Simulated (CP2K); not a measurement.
# GeNH4S− (SMILES [NH2][GeH-][SH]), run twice

Aim: the energy of GeNH4S− at PM6.

The calculation is run with CP2K 2026.2.

2 further runs of the same task are left out: 2 set aside as unsound or not needed.

### Step 1. The structure to begin with

GeNH4S− has 7 atoms, charge -1, and is taken as a singlet. SMILES: `[NH2][GeH-][SH]`. The shape comes from GFN2-xTB, which is rough for such elements, and wasn't checked as a minimum. This is one conformer, not always the lowest.

Bond lengths: N1–Ge2 1.936 Å, Ge2–S3 2.463 Å, N1–H4 1.013 Å, N1–H5 1.017 Å, S3–H7 1.314 Å. Angles: N1–Ge2–S3 99.2°, Ge2–N1–H4 111.4°, Ge2–N1–H5 110.3°, Ge2–S3–H7 86.5°, H4–N1–H5 105.8°. A long bond or contact: Ge2–H6 1.920 Å.

### Step 2. First attempt

molecule.inp

```
&global
  project_name molecule
  run_type ENERGY
  print_level MEDIUM
&end global

&force_eval
  method QS
  &dft
    charge -1
    ! Quickstep
    &qs
      method PM6
      eps_default 1.0E-10
      &se
        &coulomb
          cutoff [angstrom] 50
          rc_range [angstrom] 0
        &end coulomb
        &exchange
          cutoff [angstrom] 50
          rc_range [angstrom] 0
        &end exchange
      &end se
    &end qs
    &poisson
      periodic NONE
      poisson_solver ANALYTIC
    &end poisson
    &scf
      GUESS ATOMIC
      eps_scf 1.0E-07
      max_scf 80
      &diagonalization
        algorithm STANDARD
      &end diagonalization
      &mixing
        method DIRECT_P_MIXING
        alpha 0.4
      &end mixing
    &end scf
    ! extra output
    &print
      &moments
        periodic F
        reference COM
        max_moment 1
      &end moments
      &mo ON
        energies T
        occupation_numbers T
        ndigits 6
        &each
          qs_scf 0
        &end each
        add_last NUMERIC
      &end mo
      &hirshfeld OFF
      &end hirshfeld
    &end print
  &end dft
  &subsys
    &cell
      abc 16 14.7 13.9
      periodic NONE
    &end cell
    &coord
      N     -1.401130     0.422600    -0.048950
      Ge    -0.116130    -0.371570     1.162250
      S      1.326060    -1.506120    -0.480010
      H     -0.942680     0.974270    -0.764330
      H     -1.913320    -0.302600    -0.544710
      H      1.005370     1.187270     1.168370
      H      2.041840    -0.403860    -0.492620
    &end coord
    &topology
      &center_coordinates
      &end center_coordinates
    &end topology
  &end subsys
&end force_eval
```

Run with:

```console
$ OMP_NUM_THREADS=1 cp2k.psmp -i molecule.inp -o molecule.out
```

The log of the run:

```text
Possible matches for unknown keyword

 GUESS

   subsection GCE in section %__ROOT__%FORCE_EVAL%DFT%SCF score:  107
   subsection GCE in section %__ROOT__%FORCE_EVAL%DFT%XAS%SCF score:  107
   keyword SCF_GUESS in section %__ROOT__%FORCE_EVAL%DFT%SCF score:  106
   enum EHT in section %__ROOT__%FORCE_EVAL%DFT%SCF for keyword SCF_GUESS score:  106
   subsection SMEAR in section %__ROOT__%FORCE_EVAL%DFT%SCF score:  106

 *******************************************************************************
 *   ___                                                                       *
 *  /   \                                                                      *
 * [ABORT]                                                                     *
 *  \___/              found an unknown keyword GUESS in section SCF           *
 *    |                                                                        *
 *  O/|                                                                        *
 * /| |                                                                        *
 * / \                                               input/input_parsing.F:253 *
 *******************************************************************************

 ===== Routine Calling Stack =====

            5 section_vals_parse
            4 section_vals_parse
            3 section_vals_parse
            2 section_vals_parse
            1 read_input
```

Wall time 0.9 s (1 thread of Intel Xeon 6975P-C (Granite Rapids), shared host); peak memory 0.16 GiB.

### Step 3. Reading the log

The input was rejected.

The telling line is `\___/              found an unknown keyword GUESS in section SCF`. What is wrong: the input text is malformed or holds a word that the program doesn't know.

### Step 4. Try two

calc.inp

```
&global
 project_name calc
 run_type ENERGY
 print_level MEDIUM
&end global
&force_eval
 method QS
 &dft
  charge -1
  multiplicity 1
  &qs
   method PM6
   eps_default 1.0E-10
   &se
    &coulomb
     cutoff [angstrom] 50
     rc_range [angstrom] 0
    &end coulomb
    &exchange
     cutoff [angstrom] 50
     rc_range [angstrom] 0
    &end exchange
   &end se
  &end qs
  &poisson
   periodic NONE
   poisson_solver ANALYTIC
  &end poisson
  &scf
   scf_guess ATOMIC
   eps_scf 1.0E-07
   max_scf 80
   &diagonalization
    algorithm STANDARD
   &end diagonalization
   &mixing
    method DIRECT_P_MIXING
    alpha 0.4
   &end mixing
  &end scf
  &print
   &moments
    periodic F
    reference COM
    max_moment 1
   &end moments
   &mo ON
    energies T
    occupation_numbers T
    ndigits 6
    &each
     qs_scf 0
    &end each
    add_last NUMERIC
   &end mo
   &hirshfeld OFF
   &end hirshfeld
  &end print
 &end dft
 &subsys
  &cell
   abc [angstrom] 16 14.7 13.9
   periodic NONE
  &end cell
  &coord
   N     -1.401130     0.422600    -0.048950
   Ge    -0.116130    -0.371570     1.162250
   S      1.326060    -1.506120    -0.480010
   H     -0.942680     0.974270    -0.764330
   H     -1.913320    -0.302600    -0.544710
   H      1.005370     1.187270     1.168370
   H      2.041840    -0.403860    -0.492620
  &end coord
  &topology
   &center_coordinates
   &end center_coordinates
  &end topology
 &end subsys
&end force_eval
```

Run with:

```console
$ OMP_NUM_THREADS=1 cp2k.psmp -i calc.inp -o calc.out
```

The log of the run:

```text
CP2K| version string:                                       CP2K version 2026.2
[...]
 GLOBAL| Method name                                                        CP2K
[...]
 GLOBAL| Run type                                                         ENERGY
[...]
                             - Atoms:                                          7
[...]
                             - Spherical basis functions:                     21
[...]
 Number of electrons:                                                         20
[...]
     1 P_Mix/Diag. 0.40E+00    0.0     0.76864714       -14.2663253846 -1.43E+01
[...]
    32 DIIS/Diag.  0.10E-06    0.0     0.00000007       -17.9803096610 -2.49E-14
  *** SCF run converged in    32 steps ***
  Core-core repulsion energy [eV]:                            744.94536470278479
  Core Hamiltonian energy [eV]:                              -785.15653882949687
  Two-electron integral energy [eV]:                         -898.11586783881057
  Electronic energy [eV]:                                   -1234.21447274890215
  Total energy [eV]:                                         -489.26910804611737
  Atomic reference energy [eV]:                               489.05292722639547
  Heat of formation [kcal/mol]:                                -4.98524852851616
[...]
 SE_DIPOLE| Moment [Debye]          0.15505503      -2.07455760       0.88577785
 SE_DIPOLE| Derivative [a.u.]       0.00000000       0.00000000       0.00000000
 ENERGY| Total FORCE_EVAL ( QS ) energy [hartree]            -17.980309661033029
[...]
```

It took 0.86 s on 1 thread of Intel Xeon 6975P-C (Granite Rapids), shared host; peak memory 0.19 GiB.

### Step 5. Results

Level: PM6.

| quantity | value |
| --- | --- |
| total energy | -17.98031 Eh |
| HOMO energy | -3.36 eV |
| heat of formation | -5.0 kcal/mol |
